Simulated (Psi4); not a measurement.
# ICl (iodine monochloride) at CAM-B3LYP/def2-TZVP (core potential)

Aim: the vertical singlet–triplet gap of ICl (iodine monochloride) at CAM-B3LYP/def2-TZVP (core potential), from 2 runs. 

Program for the calculation: Psi4 1.11.

4 further runs of the same task are left out: 4 that didn't finish.

## Step 1: The molecule

The species is ICl (2 atoms), meant as a singlet with charge 0. SMILES: `ClI`. The shape is that of a PBE0-D4/def2-TZVP optimisation.

Bond lengths: Cl1–I2 2.312 Å.

## Step 2: Energy and gradient at CAM-B3LYP/def2-TZVP (core potential)

Contents of input.json:

```json
{
  "schema_name": "qcschema_input",
  "schema_version": 1,
  "molecule": {
    "schema_name": "qcschema_molecule",
    "schema_version": 2,
    "symbols": ["Cl", "I"],
    "geometry": [0.0, 0.0, -0.00487549, 0.0, 0.0, 4.36356659],
    "molecular_charge": 0,
    "molecular_multiplicity": 1,
    "fix_symmetry": "c1",
    "fix_com": true,
    "fix_orientation": true
  },
  "driver": "gradient",
  "model": {
    "method": "cam-b3lyp",
    "basis": "def2-TZVP"
  },
  "keywords": {
    "puream": true,
    "e_convergence": 1e-09,
    "d_convergence": 1e-08,
    "scf_type": "pk",
    "dft_radial_points": 99,
    "dft_spherical_points": 590
  }
}
```

Run with:

```bash
$ psi4 --qcschema input.json -n 1 --memory 2200MB
```

stdout:

```text
[...]
    !!!  WARNING: ECP capability is in beta. Please check occupations closely.  !!!
[...]
  Running in c1 symmetry.
[...]
  Nuclear repulsion =   97.288688327990840
[...]
  Multiplicity = 1
[...]
  Nalpha       = 21
  Nbeta        = 21
[...]
    Number of basis functions: 87
[...]
   @RKS iter   1:  -757.76692878361825   -2.45302e+00   8.02909e-03 DIIS/ADIIS
[...]
   @RKS iter  11:  -757.93388547670907   -4.20641e-12   2.89895e-09 DIIS
[...]
    Orbital Energies [Eh]
    ---------------------
    Doubly Occupied:
       1A   -101.619128     2A     -9.551161     3A     -7.315107
       4A     -7.304326     5A     -7.304326     6A     -6.962080
       7A     -4.993490     8A     -4.974049     9A     -4.974049
      10A     -2.039329    11A     -2.033120    12A     -2.033120
      13A     -2.016774    14A     -2.016774    15A     -0.938603
      16A     -0.775048    17A     -0.478288    18A     -0.433404
      19A     -0.433404    20A     -0.333729    21A     -0.333729
[...]
  @RKS Final Energy:  -757.93388547670907
   => Energetics <=
    Nuclear Repulsion Energy =             97.2886883279908403
    One-Electron Energy =               -1346.9245279184867741
    Two-Electron Energy =                 529.5768215170892290
    DFT Exchange-Correlation Energy =     -37.8748674033025097
    Empirical Dispersion Energy =           0.0000000000000000
    VV10 Nonlocal Energy =                  0.0000000000000000
    Total Energy =                       -757.9338854767090652
[...]
 Multipole Moments:
 ------------------------------------------------------------------------------------
     Multipole            Electronic (a.u.)      Nuclear  (a.u.)        Total (a.u.)
 ------------------------------------------------------------------------------------
 L = 1.  Multiply by 2.5417464519 to convert [e a0] to [Debye]
 Dipole X            :          0.0000000            0.0000000            0.0000000
 Dipole Y            :          0.0000000            0.0000000            0.0000000
 Dipole Z            :       -108.5261725          109.0062814            0.4801089
 Magnitude           :                                                    0.4801089
[...]
  -Total Gradient:
     Atom            X                  Y                   Z
    ------   -----------------  -----------------  -----------------
       1        0.000000000144     0.000000000480     0.003035186055
       2       -0.000000000143    -0.000000000480    -0.003033533991
[...]
```

The result, in JSON:

```text
{
 "driver": "gradient",
 "model": {
  "method": "cam-b3lyp",
  "basis": "def2-TZVP"
 },
 "success": true,
 "return_result": [1.4354968423985568e-10, 4.796099515779009e-10, 0.0030351860553396726, -1.4347759238880974e-10, -4.797514296045057e-10, -0.0030335339911839593],
 "properties": {
  "calcinfo_nbasis": 87,
  "calcinfo_nmo": 87,
  "calcinfo_nalpha": 21,
  "calcinfo_nbeta": 21,
  "calcinfo_natom": 2,
  "nuclear_repulsion_energy": 97.28868832799084,
  "return_energy": -757.9338854767091,
  "return_gradient": [1.4354968423985568e-10, 4.796099515779009e-10, 0.0030351860553396726, -1.4347759238880974e-10, -4.797514296045057e-10, -0.0030335339911839593],
  "scf_one_electron_energy": -1346.9245279184868,
  "scf_two_electron_energy": 529.5768215170892,
  "scf_xc_energy": -37.87486740330251,
  "scf_dipole_moment": [2.249553405714815e-09, 7.596115838158175e-09, 0.4801089476654994],
  "scf_total_energy": -757.9338854767091,
  "scf_total_gradient": [1.4354968423985568e-10, 4.796099515779009e-10, 0.0030351860553396726, -1.4347759238880974e-10, -4.797514296045057e-10, -0.0030335339911839593],
  "scf_iterations": 11
 }
}
```

Run time: 11 s. Hardware: 1 thread of AMD EPYC 9R45 (Zen 5), shared host; peak memory 0.59 GiB.

## Step 3: The triplet: a single-point energy at UCAM-B3LYP/def2-TZVP (core potential)

Contents of input.in:

```
memory 2200 MB

molecule molecule1 {
  0 3
  Cl
  I 1 R2

  R2 = 2.31168
  units angstrom
  symmetry c1
  no_reorient
  no_com
}

set {
  reference uks
  puream true
  e_convergence 1e-09
  d_convergence 1e-08
  scf_type pk
  dft_radial_points 99
  dft_spherical_points 590
  maxiter 100
}

energy('cam-b3lyp/def2-TZVP')
```

Run with:

```bash
$ psi4 input.in input.out -n 1
```

input.out:

```text
[...]
    !!!  WARNING: ECP capability is in beta. Please check occupations closely.  !!!
[...]
  Running in c1 symmetry.
[...]
  Nuclear repulsion =   97.288688112000841
[...]
  Multiplicity = 3
[...]
  Nalpha       = 22
  Nbeta        = 20
[...]
    Number of basis functions: 87
[...]
   @UKS iter   1:  -757.67293822691215   -2.35898e+00   8.20402e-03 ADIIS/DIIS
[...]
   @UKS iter  13:  -757.85205875816371   -2.86491e-11   6.78819e-09 DIIS
[...]
   @S^2 Observed:                2.006632843E+00
[...]
    Orbital Energies [Eh]
    ---------------------
    Alpha Occupied:
       1A   -101.594788     2A     -9.529400     3A     -7.291415
       4A     -7.288702     5A     -7.281516     6A     -6.972824
       7A     -4.998040     8A     -4.993852     9A     -4.982116
      10A     -2.047681    11A     -2.046702    12A     -2.037165
      13A     -2.033784    14A     -2.031718    15A     -0.941294
      16A     -0.803932    17A     -0.501931    18A     -0.451779
      19A     -0.430202    20A     -0.370642    21A     -0.342755
      22A     -0.252521
    Alpha Virtual:
      23A      0.166950    24A      0.178143    25A      0.189250
[...]
  @UKS Final Energy:  -757.85205875816371
   => Energetics <=
    Nuclear Repulsion Energy =             97.2886881120008411
    One-Electron Energy =               -1346.9781206950938213
    Two-Electron Energy =                 529.7293484046618914
    DFT Exchange-Correlation Energy =     -37.8919745797325120
    Empirical Dispersion Energy =           0.0000000000000000
    VV10 Nonlocal Energy =                  0.0000000000000000
    Total Energy =                       -757.8520587581637074
[...]
 Multipole Moments:
 ------------------------------------------------------------------------------------
     Multipole            Electronic (a.u.)      Nuclear  (a.u.)        Total (a.u.)
 ------------------------------------------------------------------------------------
 L = 1.  Multiply by 2.5417464519 to convert [e a0] to [Debye]
 Dipole X            :          0.0000001            0.0000000            0.0000001
 Dipole Y            :         -0.0000000            0.0000000           -0.0000000
 Dipole Z            :         35.2132667          -34.6282319            0.5850348
 Magnitude           :                                                    0.5850348
[...]
```

It took 6.9 s on 1 thread of AMD EPYC 9R45 (Zen 5), shared host; peak memory 0.59 GiB.

## Step 4: Outcome

At CAM-B3LYP/def2-TZVP (core potential):

| quantity | value |
| --- | --- |
| singlet: total energy | -757.93389 Eh |
| singlet: dipole moment | 1.22 D |
| singlet: HOMO energy | -9.08 eV |
| singlet: LUMO energy | -2.31 eV |
| singlet: HOMO–LUMO gap | 6.77 eV |
| singlet: largest force on an atom | 0.156 eV/Å |
| triplet: total energy | -757.85206 Eh |
| triplet: dipole moment | 1.49 D |
| triplet: HOMO energy (highest over α and β) | -6.87 eV |
| triplet: LUMO energy (lowest over α and β) | -4.56 eV |
| triplet: ⟨S²⟩ | 2.007 |
| vertical energy of the triplet above the singlet | 2.227 eV |

In words: At this shape the triplet lies 2.23 eV (51 kcal/mol) above the singlet.
